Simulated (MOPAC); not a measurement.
**GeHSeClF2 (SMILES [F][Ge]([F])([Cl])[SeH]): PM6-D3**

Aim: the adiabatic ionisation energy of GeHSeClF2 at PM6-D3, from 2 runs. 

The calculation is run with MOPAC 23.2.5.

## 1. The molecule

GeHSeClF2: 6 atoms, total charge 0, spin state singlet. As SMILES, `[F][Ge]([F])([Cl])[SeH]`. All atoms were displaced at random from a relaxed shape. The run starts from this shape.

Bond lengths: F1–Ge2 1.732 Å, Ge2–F3 1.718 Å, Ge2–Cl4 2.105 Å, Ge2–Se5 2.305 Å, Se5–H6 1.481 Å. Angles: F1–Ge2–F3 103.7°, F1–Ge2–Cl4 108.8°, F1–Ge2–Se5 106.7°, F3–Ge2–Cl4 107.0°, F3–Ge2–Se5 113.1°, Cl4–Ge2–Se5 116.7°, Ge2–Se5–H6 90.1°.

## 2. A geometry optimisation at PM6-D3

Contents of run.mop:

```
PM6-D3 GRADIENTS CYCLES=300 GNORM=0.05 EF MULLIK DISP THREADS=1 AUX(PRECISION=6)
optimise of ClF2GeHSe

F      1.637405    -1.246621     0.504387
Ge     0.142819    -0.455518     0.129671
F     -0.862508    -0.831489     1.470630
Cl    -0.710678    -1.381409    -1.557072
Se     0.609238     1.794553    -0.049969
H     -0.752771     2.038502    -0.577062
```

Run with:

```bash
$ mopac run.mop
```

run.out:

```text
MOPAC v23.2.5
PM6-D3 CALCULATION RESULTS

 *  PM6-D3     - CORRECT DISPERSION USING D3 METHOD
 *  EF         - USE EF ROUTINE FOR MINIMUM SEARCH
 *  THREADS=1  - MULTI-THREADING NOT USED
 *  CYCLES=    - DO A MAXIMUM OF 300 STEPS
 *  GNORM      - EXIT WHEN GRADIENT NORM DROPS BELOW 0.050
 *  AUX        - OUTPUT AUXILIARY INFORMATION
 *  GRADIENTS  - ALL GRADIENTS TO BE PRINTED
 *  DISP       - PRINT DISPERSION AND HYDROGEN BOND ENERGIES
 *  MULLIK     - THE MULLIKEN ANALYSIS TO BE PERFORMED
PM6-D3 GRADIENTS CYCLES=300 GNORM=0.05 EF MULLIK DISP THREADS=1 AUX(PRECISION=6)
 optimise of ClF2GeHSe

   ATOM   CHEMICAL          X               Y               Z
  NUMBER   SYMBOL      (ANGSTROMS)     (ANGSTROMS)     (ANGSTROMS)

     1       F          1.63740500  *  -1.24662100  *   0.50438700  *
     2      Ge          0.14281900  *  -0.45551800  *   0.12967100  *
     3       F         -0.86250800  *  -0.83148900  *   1.47063000  *
     4      Cl         -0.71067800  *  -1.38140900  *  -1.55707200  *
     5      Se          0.60923800  *   1.79455300  *  -0.04996900  *
     6       H         -0.75277100  *   2.03850200  *  -0.57706200  *

          CARTESIAN COORDINATES

    NO.       ATOM           X           Y           Z

     1         F          1.6374     -1.2466      0.5044
     2        Ge          0.1428     -0.4555      0.1297
     3         F         -0.8625     -0.8315      1.4706
     4        Cl         -0.7107     -1.3814     -1.5571
     5        Se          0.6092      1.7946     -0.0500
     6         H         -0.7528      2.0385     -0.5771

           Empirical Formula: H F2 Ge Cl Se  =     6 atoms

      MOLECULAR POINT GROUP   :   C1

      RHF CALCULATION, NO. OF DOUBLY OCCUPIED LEVELS = 16

          Geometry optimization using EF

          DIAGONAL MATRIX USED AS START HESSIAN

 CYCLE:     1 TIME:   0.008 TIME LEFT:  2.00D  GRAD.:    22.464 HEAT: -200.6059
 CYCLE:     2 TIME:   0.004 TIME LEFT:  2.00D  GRAD.:    33.816 HEAT: -200.7551
 CYCLE:     3 TIME:   0.004 TIME LEFT:  2.00D  GRAD.:    20.689 HEAT: -201.2342
 CYCLE:     4 TIME:   0.000 TIME LEFT:  2.00D  GRAD.:    14.751 HEAT: -201.5696
 CYCLE:     5 TIME:   0.004 TIME LEFT:  2.00D  GRAD.:     6.260 HEAT: -201.8246
 CYCLE:     6 TIME:   0.004 TIME LEFT:  2.00D  GRAD.:     2.368 HEAT: -201.9105
 CYCLE:     7 TIME:   0.004 TIME LEFT:  2.00D  GRAD.:     2.152 HEAT: -201.9217
 CYCLE:     8 TIME:   0.004 TIME LEFT:  2.00D  GRAD.:     5.069 HEAT: -201.9775
 CYCLE:     9 TIME:   0.000 TIME LEFT:  2.00D  GRAD.:     2.639 HEAT: -201.9957
 CYCLE:    10 TIME:   0.004 TIME LEFT:  2.00D  GRAD.:     1.510 HEAT: -202.0025
 CYCLE:    11 TIME:   0.004 TIME LEFT:  2.00D  GRAD.:     2.567 HEAT: -202.0148
 CYCLE:    12 TIME:   0.004 TIME LEFT:  2.00D  GRAD.:     3.904 HEAT: -202.0306
 CYCLE:    13 TIME:   0.000 TIME LEFT:  2.00D  GRAD.:     6.098 HEAT: -202.0649
 CYCLE:    14 TIME:   0.004 TIME LEFT:  2.00D  GRAD.:     4.676 HEAT: -202.0940
 CYCLE:    15 TIME:   0.004 TIME LEFT:  2.00D  GRAD.:     8.072 HEAT: -202.2203
 CYCLE:    16 TIME:   0.004 TIME LEFT:  2.00D  GRAD.:    10.009 HEAT: -202.3128
 CYCLE:    17 TIME:   0.004 TIME LEFT:  2.00D  GRAD.:     8.249 HEAT: -202.3698
 CYCLE:    18 TIME:   0.008 TIME LEFT:  2.00D  GRAD.:     5.416 HEAT: -202.3972
 CYCLE:    19 TIME:   0.004 TIME LEFT:  2.00D  GRAD.:     2.321 HEAT: -202.4158
 CYCLE:    20 TIME:   0.000 TIME LEFT:  2.00D  GRAD.:     2.821 HEAT: -202.4332
 CYCLE:    21 TIME:   0.004 TIME LEFT:  2.00D  GRAD.:     3.126 HEAT: -202.4617
 CYCLE:    22 TIME:   0.004 TIME LEFT:  2.00D  GRAD.:     3.747 HEAT: -202.5001
 CYCLE:    23 TIME:   0.004 TIME LEFT:  2.00D  GRAD.:     5.314 HEAT: -202.5749
 CYCLE:    24 TIME:   0.004 TIME LEFT:  2.00D  GRAD.:     1.446 HEAT: -202.5841
 CYCLE:    25 TIME:   0.000 TIME LEFT:  2.00D  GRAD.:     1.540 HEAT: -202.5912
 CYCLE:    26 TIME:   0.004 TIME LEFT:  2.00D  GRAD.:     3.683 HEAT: -202.6050
 CYCLE:    27 TIME:   0.004 TIME LEFT:  2.00D  GRAD.:     3.426 HEAT: -202.6136
 CYCLE:    28 TIME:   0.000 TIME LEFT:  2.00D  GRAD.:     4.875 HEAT: -202.6442
 CYCLE:    29 TIME:   0.004 TIME LEFT:  2.00D  GRAD.:     5.006 HEAT: -202.6580
 CYCLE:    30 TIME:   0.004 TIME LEFT:  2.00D  GRAD.:     2.471 HEAT: -202.6869
 CYCLE:    31 TIME:   0.000 TIME LEFT:  2.00D  GRAD.:     6.130 HEAT: -202.7043
 CYCLE:    32 TIME:   0.004 TIME LEFT:  2.00D  GRAD.:     1.940 HEAT: -202.7208
 CYCLE:    33 TIME:   0.004 TIME LEFT:  2.00D  GRAD.:     1.552 HEAT: -202.7288
 CYCLE:    34 TIME:   0.000 TIME LEFT:  2.00D  GRAD.:     4.217 HEAT: -202.7377
 CYCLE:    35 TIME:   0.004 TIME LEFT:  2.00D  GRAD.:     1.518 HEAT: -202.7450
 CYCLE:    36 TIME:   0.004 TIME LEFT:  2.00D  GRAD.:     1.188 HEAT: -202.7504
 CYCLE:    37 TIME:   0.000 TIME LEFT:  2.00D  GRAD.:     6.052 HEAT: -202.7512
 CYCLE:    38 TIME:   0.004 TIME LEFT:  2.00D  GRAD.:     1.008 HEAT: -202.7639
 CYCLE:    39 TIME:   0.004 TIME LEFT:  2.00D  GRAD.:     0.682 HEAT: -202.7675
 CYCLE:    40 TIME:   0.004 TIME LEFT:  2.00D  GRAD.:     2.619 HEAT: -202.7707
 CYCLE:    41 TIME:   0.000 TIME LEFT:  2.00D  GRAD.:     1.532 HEAT: -202.7727
 CYCLE:    42 TIME:   0.004 TIME LEFT:  2.00D  GRAD.:     0.383 HEAT: -202.7772
 CYCLE:    43 TIME:   0.000 TIME LEFT:  2.00D  GRAD.:     0.404 HEAT: -202.7790
 CYCLE:    44 TIME:   0.004 TIME LEFT:  2.00D  GRAD.:     0.683 HEAT: -202.7796
 CYCLE:    45 TIME:   0.004 TIME LEFT:  2.00D  GRAD.:     0.615 HEAT: -202.7803
 CYCLE:    46 TIME:   0.004 TIME LEFT:  2.00D  GRAD.:     0.524 HEAT: -202.7828
 CYCLE:    47 TIME:   0.000 TIME LEFT:  2.00D  GRAD.:     2.952 HEAT: -202.7791
 CYCLE:    48 TIME:   0.004 TIME LEFT:  2.00D  GRAD.:     0.162 HEAT: -202.7838
 CYCLE:    49 TIME:   0.004 TIME LEFT:  2.00D  GRAD.:     0.057 HEAT: -202.7840
 CYCLE:    50 TIME:   0.004 TIME LEFT:  2.00D  GRAD.:     0.046 HEAT: -202.7840

     GRADIENT =  0.04626 IS LESS THAN CUTOFF =  0.05000

 -------------------------------------------------------------------------------
 PM6-D3 GRADIENTS CYCLES=300 GNORM=0.05 EF MULLIK DISP THREADS=1 AUX(PRECISION=6)
 optimise of ClF2GeHSe

     GEOMETRY OPTIMISED USING EIGENVECTOR FOLLOWING (EF).
     SCF FIELD WAS ACHIEVED

                              PM6-D3 CALCULATION

          FINAL HEAT OF FORMATION =       -202.78398 KCAL/MOL =    -848.44816 KJ/MOL

          TOTAL ENERGY            =     -33127.33269 KCAL/MOL = ELECTRONIC ENERGY + CORE-CORE REPULSION
          ENERGY OF ATOMS         =      32926.05782 KCAL/MOL
                              SUM =       -201.27488 KCAL/MOL
          DISPERSION ENERGY       =         -1.50907 KCAL/MOL
          H-BOND ENERGY           =         -0.00003 KCAL/MOL
                              SUM =       -202.78398 KCAL/MOL = FINAL HEAT OF FORMATION

          TOTAL ENERGY            =      -1436.53711 EV
          ELECTRONIC ENERGY       =      -3328.21733 EV
          CORE-CORE REPULSION     =       1891.68022 EV
          COSMO AREA              =        134.99 SQUARE ANGSTROMS
          COSMO VOLUME            =        127.38 CUBIC ANGSTROMS

          GRADIENT NORM           =          0.04626          =       0.01888 PER ATOM
          IONIZATION POTENTIAL    =          9.839226 EV
          HOMO LUMO ENERGIES (EV) =         -9.839 -1.875
          NO. OF FILLED LEVELS    =         16
          MOLECULAR WEIGHT        =        226.0077         POINT GROUP:  C1

          MOLECULAR DIMENSIONS (Angstroms)

            Atom       Atom       Distance
            H     6   Cl     4     4.41771
           Se     5    F     3     2.99084
            F     1   Cl     4     2.63007

          SCF CALCULATIONS        =         57

          WALL-CLOCK TIME         =      0.164 SECONDS
          COMPUTATION TIME        =      0.099 SECONDS

       FINAL  POINT  AND  DERIVATIVES

   PARAMETER     ATOM    TYPE            VALUE        GRADIENT
      1          1  F    CARTESIAN X     1.572329      0.008651  KCAL/ANGSTROM
      2          1  F    CARTESIAN Y    -1.323206      0.002236  KCAL/ANGSTROM
      3          1  F    CARTESIAN Z     0.481782     -0.009744  KCAL/ANGSTROM
      4          2 Ge    CARTESIAN X     0.170106     -0.003564  KCAL/ANGSTROM
      5          2 Ge    CARTESIAN Y    -0.422920      0.001664  KCAL/ANGSTROM
      6          2 Ge    CARTESIAN Z     0.078410     -0.000937  KCAL/ANGSTROM
      7          3  F    CARTESIAN X    -0.982483      0.000689  KCAL/ANGSTROM
      8          3  F    CARTESIAN Y    -0.702248     -0.000238  KCAL/ANGSTROM
      9          3  F    CARTESIAN Z     1.325774      0.003807  KCAL/ANGSTROM
     10          4 Cl    CARTESIAN X    -0.609720     -0.014274  KCAL/ANGSTROM
     11          4 Cl    CARTESIAN Y    -1.561382      0.000103  KCAL/ANGSTROM
     12          4 Cl    CARTESIAN Z    -1.488816      0.005530  KCAL/ANGSTROM
     13          5 Se    CARTESIAN X     0.574768     -0.017349  KCAL/ANGSTROM
     14          5 Se    CARTESIAN Y     1.841734      0.002126  KCAL/ANGSTROM
     15          5 Se    CARTESIAN Z    -0.125817      0.019248  KCAL/ANGSTROM
     16          6  H    CARTESIAN X    -0.474598      0.025847  KCAL/ANGSTROM
     17          6  H    CARTESIAN Y     2.183031     -0.005891  KCAL/ANGSTROM
     18          6  H    CARTESIAN Z     0.851537     -0.017904  KCAL/ANGSTROM

   ATOM   CHEMICAL          X               Y               Z
  NUMBER   SYMBOL      (ANGSTROMS)     (ANGSTROMS)     (ANGSTROMS)

     1       F          1.57232908  *  -1.32320585  *   0.48178172  *
     2      Ge          0.17010614  *  -0.42291963  *   0.07840980  *
     3       F         -0.98248316  *  -0.70224753  *   1.32577449  *
     4      Cl         -0.60971995  *  -1.56138216  *  -1.48881622  *
     5      Se          0.57476795  *   1.84173449  *  -0.12581730  *
     6       H         -0.47459813  *   2.18303142  *   0.85153654  *

                             CARTESIAN COORDINATES

   1    F        1.572329081    -1.323205854     0.481781720
   2   Ge        0.170106136    -0.422919629     0.078409801
   3    F       -0.982483158    -0.702247531     1.325774495
   4   Cl       -0.609719951    -1.561382158    -1.488816223
   5   Se        0.574767948     1.841734485    -0.125817295
   6    H       -0.474598126     2.183031416     0.851536535

           Empirical Formula: H F2 Ge Cl Se  =     6 atoms

      MOLECULAR POINT GROUP   :   C1

                  EIGENVALUES
 -39.50684 -39.24631 -27.00789 -24.00209 -19.26249 -16.32403 -15.88884 -15.86033
 -15.26452 -14.78149 -14.13821 -13.69137 -12.83126 -11.93219 -11.59855  -9.83923
  -1.87480  -0.73060  -0.10809   0.26227   1.15256  89.17615  89.38195  89.38669
  90.25023  90.25177

              NET ATOMIC CHARGES AND DIPOLE CONTRIBUTIONS

  ATOM NO.   TYPE          CHARGE      No. of ELECS.   s-Pop       p-Pop       d-Pop
    1          F          -0.444590        7.4446     1.96255     5.48204
    2         Ge           1.170877        2.8291     1.13335     1.69577
    3          F          -0.463552        7.4636     1.96252     5.50103
    4         Cl          -0.278842        7.2788     1.99665     5.27864     0.00356
    5         Se          -0.081125        6.0811     1.99187     4.08926
    6          H           0.097232        0.9028     0.90277
 DIPOLE           X         Y         Z       TOTAL
 POINT-CHG.     0.158     4.404    -1.099     4.542
 HYBRID        -0.424    -0.643     0.426     0.880
 SUM           -0.267     3.761    -0.673     3.830

          ATOMIC ORBITAL ELECTRON POPULATIONS

     Atom    s        px        py        pz      x^2-y^2     xz        z^2       yz        xy
    1  F   1.96255   1.67881   1.85647   1.94676
    2 Ge   1.13335   0.49256   0.68600   0.51722
    3  F   1.96252   1.77535   1.96640   1.75928
    4 Cl   1.99665   1.87222   1.78222   1.62419   0.00029   0.00083   0.00065   0.00135   0.00043
    5 Se   1.99187   1.45936   1.08600   1.54389
    6  H   0.90277

           MULLIKEN POPULATION ANALYSIS

        MULLIKEN POPULATIONS AND CHARGES

      NO.  ATOM   POPULATION      CHARGE
        1    F     7.454385     -0.454385
        2   Ge     2.731756      1.268244
        3    F     7.473764     -0.473764
        4   Cl     7.281104     -0.281104
        5   Se     6.199409     -0.199409
        6    H     0.859581      0.140419

          Chemical-Potential Equalization

          Energy                    =                  NaN   kcal/mol
          Pot(1)                    =                  NaN   eV
          Dipole correction(1)      =                  NaN   au

 *                    *
 * JOB ENDED NORMALLY *
 *                    *

 TOTAL JOB TIME:             0.17 SECONDS

 == MOPAC DONE ==
```

It took 0.18 s on 1 thread of Arm Neoverse V2, shared host.

Step by step:

| step | energy from the first frame kept (eV) | largest force (eV/Å) |
| --- | --- | --- |
| 0 | 0.0000 | 0.6057 |
| 2 | -0.0272 | 0.5397 |
| 4 | -0.0529 | 0.1733 |
| 6 | -0.0571 | 0.0525 |
| 8 | -0.0603 | 0.0695 |
| 10 | -0.0611 | 0.0728 |
| 12 | -0.0633 | 0.1608 |
| 14 | -0.0700 | 0.2121 |
| 16 | -0.0765 | 0.2029 |
| 18 | -0.0785 | 0.0599 |
| 20 | -0.0805 | 0.0794 |
| 22 | -0.0854 | 0.1542 |
| 24 | -0.0861 | 0.0387 |
| 26 | -0.0871 | 0.0877 |
| 28 | -0.0890 | 0.1351 |
| 30 | -0.0910 | 0.1947 |
| 32 | -0.0921 | 0.0426 |
| 34 | -0.0928 | 0.0442 |
| 36 | -0.0930 | 0.1847 |
| 38 | -0.0937 | 0.0163 |
| 40 | -0.0940 | 0.0474 |
| 42 | -0.0942 | 0.0107 |
| 44 | -0.0943 | 0.0168 |
| 46 | -0.0942 | 0.0905 |
| 48 | -0.0945 | 0.0015 |
| 49 | -0.0945 | 0.0014 |

After the run. Bond lengths: F1–Ge2 1.714 Å, Ge2–F3 1.721 Å, Ge2–Cl4 2.088 Å, Ge2–Se5 2.310 Å, Se5–H6 1.474 Å. Angles: F1–Ge2–F3 107.0°, F1–Ge2–Cl4 101.3°, F1–Ge2–Se5 113.1°, F3–Ge2–Cl4 101.9°, F3–Ge2–Se5 109.9°, Cl4–Ge2–Se5 122.3°, Ge2–Se5–H6 92.5°.

(Part 1 of 2 ends here.)
